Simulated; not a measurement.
# Lu on several prototypes: ranking of structure types by relaxed energy in Python

The task is a ranking of structure types by relaxed energy, for Lu on several prototypes.

Computed with an electronic-structure code, driven from Python. Level of theory: DFT PBE, plane waves, PAW.

## (1) Starting point

Lu Fd-3m: Symmetry: Fd-3m, No. 227, cubic system. The conventional cell has a = 6.740 Å, b = 6.740 Å, c = 6.740 Å, α = 90.00°, β = 90.00°, γ = 90.00°. Lu (site symmetry -43m) has 4 Lu at 2.92 Å as nearest neighbours.

Lu P6_3/mmc: The structure is hexagonal, space group P6_3/mmc (No. 194). Conventional cell: a = 3.470 Å, b = 3.470 Å, c = 5.667 Å, α = 90.00°, β = 90.00°, γ = 120.00°. Lu (site symmetry -6m2) is surrounded by 12 Lu at 3.47 Å.

Lu Fm-3m: It takes space group Fm-3m (No. 225, cubic). The conventional cell has a = 4.900 Å, b = 4.900 Å, c = 4.900 Å, α = 90.00°, β = 90.00°, γ = 90.00°. Around Lu (site symmetry m-3m) lie 12 Lu at 3.46 Å.

The script holds or builds the structure itself.

## (2) The code

lu_prototypes.py reads:

```python
import warnings

import dft as az
import numpy as np
import spglib
from tabulate import tabulate

XC = "pbe"
ECUT = 510
K_SPACING = 0.14
SMEARING = "gaussian"
WIDTH_EV = 0.1


def diamond(a_site, a):
    return (
        az.Lattice.fcc(a)
        .space_group(227, origin_choice=1)
        .atom(a_site, (0, 0, 0))
        .primitive()
    )


def hcp(a_site, a):
    return (
        az.Lattice.from_parameters(a, a, 1.633 * a, alpha=90, beta=90, gamma=120)
        .space_group(194)
        .atom(a_site, (1 / 3, 2 / 3, 0.25))
    )


def fcc(first, a):
    return (
        az.Lattice.fcc(a)
        .space_group(225)
        .atom(first, (0, 0, 0))
        .primitive()
    )


def compute(name, crystal):
    calc = (
        crystal.calculation()
        .functional(XC)
        .basis(ECUT)
        .kpoints(spacing=K_SPACING)
        .occupations(SMEARING, width=WIDTH_EV)
        .stress()
        .band_table()
    )
    calc = calc.relax(force_tolerance=0.02, cell=True)
    return calc.run()


def volume_per_atom(outcome):
    return abs(np.linalg.det(outcome.lattice.cell_ang)) / len(outcome.lattice.sites)


def space_group(outcome):
    sites = outcome.report["lattice"]["sites"]
    kinds = sorted({site["symbol"] for site in sites})
    cell = (outcome.lattice.cell_ang, [site["position_frac"] for site in sites], [kinds.index(site["symbol"]) for site in sites])
    return spglib.get_spacegroup(cell, symprec=0.01)


def main() -> None:
    warnings.simplefilter("ignore", az.DeckWarning)

    phases = {}
    phases["diamond"] = diamond("Lu", 6.74)
    phases["hcp"] = hcp("Lu", 3.47)
    phases["fcc"] = fcc("Lu", 4.9)

    done = {}
    for name, crystal in phases.items():
        done[name] = compute(name, crystal)
        print(f"{name}: {done[name].report['energy_sigma0_ev']:.4f} eV, {len(done[name].lattice.sites)} atoms")

    energy = {name: o.report["energy_sigma0_ev"] / len(o.lattice.sites) for name, o in done.items()}
    lowest = min(energy.values())
    rows = [(name, len(o.lattice.sites), 1000 * (energy[name] - lowest), volume_per_atom(o), space_group(o)) for name, o in done.items()]
    rows.sort(key=lambda row: row[2])
    print(tabulate(rows, headers=["phase", "atoms", "dE (meV/atom)", "V (A^3/atom)", "space group"], floatfmt=".4f", tablefmt="psql"))
    print("order:", " < ".join(row[0] for row in rows))


if __name__ == "__main__":
    main()
```

## (3) What the engine is handed

The engine receives this input (first run):

```yaml
crystal:
  lattice:
    bravais: fcc
    a: 6.74
  space_group: 227
  setting:
    origin_choice: 1
  atoms:
    - { symbol: Lu, position: [0.0, 0.0, 0.0] }
  reduce_to_primitive: true
basis:
  ecutwfc: 510.0
kpoints:
  mp_grid:
    kspacing: 0.14
hamiltonian:
  xc: pbe
scf:
  occupations:
    method: gaussian
    width: 0.1
relax:
  f_tol: 0.02
  cell: {}
output:
  stress: true
  eigenvalues: true
```

## (4) Running it

Launch:

```sh
> python lu_prototypes.py
```

What it wrote:

```text
diamond: -29460.8476 eV, 2 atoms
hcp: -29464.8515 eV, 2 atoms
fcc: -14732.3839 eV, 1 atoms
+---------+---------+-----------------+----------------+----------------+
| phase   |   atoms |   dE (meV/atom) |   V (A^3/atom) | space group    |
|---------+---------+-----------------+----------------+----------------|
| hcp     |       2 |          0.0000 |        29.0763 | P6_3/mmc (194) |
| fcc     |       1 |         41.8595 |        28.9566 | Fm-3m (225)    |
| diamond |       2 |       2001.9822 |        50.4176 | Fd-3m (227)    |
+---------+---------+-----------------+----------------+----------------+
order: hcp < fcc < diamond
```

Wall time 2.7 min (1 thread of Arm Neoverse V2, shared host); peak memory 0.61 GiB.

## (5) What changed from run to run

The engine's inputs for the other runs:

Run 2, against run 1:

```diff
@@ -3,5 +3,7 @@
-    bravais: fcc
-    a: 6.74
-  space_group: 227
-  setting:
-    origin_choice: 1
+    a: 3.47
+    b: 3.47
+    c: 5.666510000000001
+    alpha: 90.0
+    beta: 90.0
+    gamma: 120.0
+  space_group: 194
@@ -9,2 +11 @@
-    - { symbol: Lu, position: [0.0, 0.0, 0.0] }
-  reduce_to_primitive: true
+    - { symbol: Lu, position: [0.3333333333333333, 0.6666666666666666, 0.25] }
```

Run 3, against run 1:

```diff
@@ -4,4 +4,2 @@
-    a: 6.74
-  space_group: 227
-  setting:
-    origin_choice: 1
+    a: 4.9
+  space_group: 225
```

## (6) The engine's runs

The 3 runs, in the order started:

```tsv
run	system	space group at the end	energy from run 2 (meV/atom)	final volume (Å³/atom)	pressure (GPa)	SCF cycles in all	CPU time (s)
1	Lu (2 atoms)	Fd-3m	2001.98	50.42	0.02	30	68
2	Lu (2 atoms)	P6_3/mmc	0.00	29.08	0.01	27	77
3	Lu (1 atom)	Fm-3m	41.86	28.96	-0.05	17	15
```

Energies are extrapolated to zero smearing width, as in the script. 

## (7) The relaxation of run 1, step by step

Step by step:

| step | E - E(step 1) (eV/cell) | largest force component (eV/Å) | pressure (GPa) | volume (Å³) |
| --- | --- | --- | --- | --- |
| 1 | 0.0000 | 0.0000 | 3.63 | 76.55 |
| 2 | -0.1789 | 0.0000 | 1.88 | 87.28 |
| 3 | -0.2551 | 0.0000 | 0.09 | 100.07 |
| 4 | -0.2553 | 0.0000 | 0.00 | 100.84 |
| 5 | -0.2571 | 0.0000 | 0.02 | 100.84 |

Step 1 is the start. Step 5 repeats the geometry before it on a plane-wave basis chosen anew for that cell, so its energy need not be comparable with the rows above.

Lengths and angles in the start's conventional setting:

|  | before | after | change |
| --- | --- | --- | --- |
| a (Å) | 6.740 | 7.389 | +9.6 % |
| b (Å) | 6.740 | 7.389 | +9.6 % |
| c (Å) | 6.740 | 7.389 | +9.6 % |
| volume (Å³/atom) | 38.27 | 50.42 | +31.7 % |
| shortest distance (Å) | 2.919 | 3.199 | +9.6 % |
| space group (0.01 Å) | Fd-3m | Fd-3m | same |

The run keeps the 48 symmetry operations of the start, so it could not have lowered the symmetry.

## (8) The relaxation of run 3, step by step

The steps of the relaxation:

```csv
step,energy from step 1 (eV/cell),largest force component (eV/Å),pressure (GPa),volume (Å³)
1,0.0000,0.0000,-0.69,29.41
2,-0.0011,0.0000,-0.05,28.96
3,-0.0011,0.0000,-0.05,28.96
```

Step 1 is the start. Step 3 repeats the geometry before it on a plane-wave basis chosen anew for that cell, so its energy need not be comparable with the rows above.

Lengths and angles in the start's conventional setting:

|  | before | after | change |
| --- | --- | --- | --- |
| a (Å) | 4.900 | 4.875 | -0.5 % |
| b (Å) | 4.900 | 4.875 | -0.5 % |
| c (Å) | 4.900 | 4.875 | -0.5 % |
| volume (Å³/atom) | 29.41 | 28.96 | -1.5 % |
| shortest distance (Å) | 3.465 | 3.447 | -0.5 % |
| space group (0.01 Å) | Fm-3m | Fm-3m | same |

The run keeps the 48 symmetry operations of the start, so it could not have lowered the symmetry.

## (9) Results

| quantity | value |
| --- | --- |
| runs compared | 3 |
| lowest | run 2 (P6_3/mmc) |
| next above it by | 41.9 meV/atom |

**Reading.** By space group at the end of each run: P6_3/mmc (+0 meV an atom, 29.1 Å³), Fm-3m (+42 meV an atom, 29.0 Å³) and Fd-3m (+2002 meV an atom, 50.4 Å³). In run 1, over 3 moves the cell grew by 31.7 % in volume, and the space group stayed Fd-3m. In run 3, over 1 move the cell shrank by 1.5 % in volume, and the space group stayed Fm-3m. The cells are built on prototypes, so they need not be phases found in nature. Rows bear the name of their start, and a relaxation keeps or raises the symmetry. Differences under about 40 meV an atom lie within the error of mesh and functional.
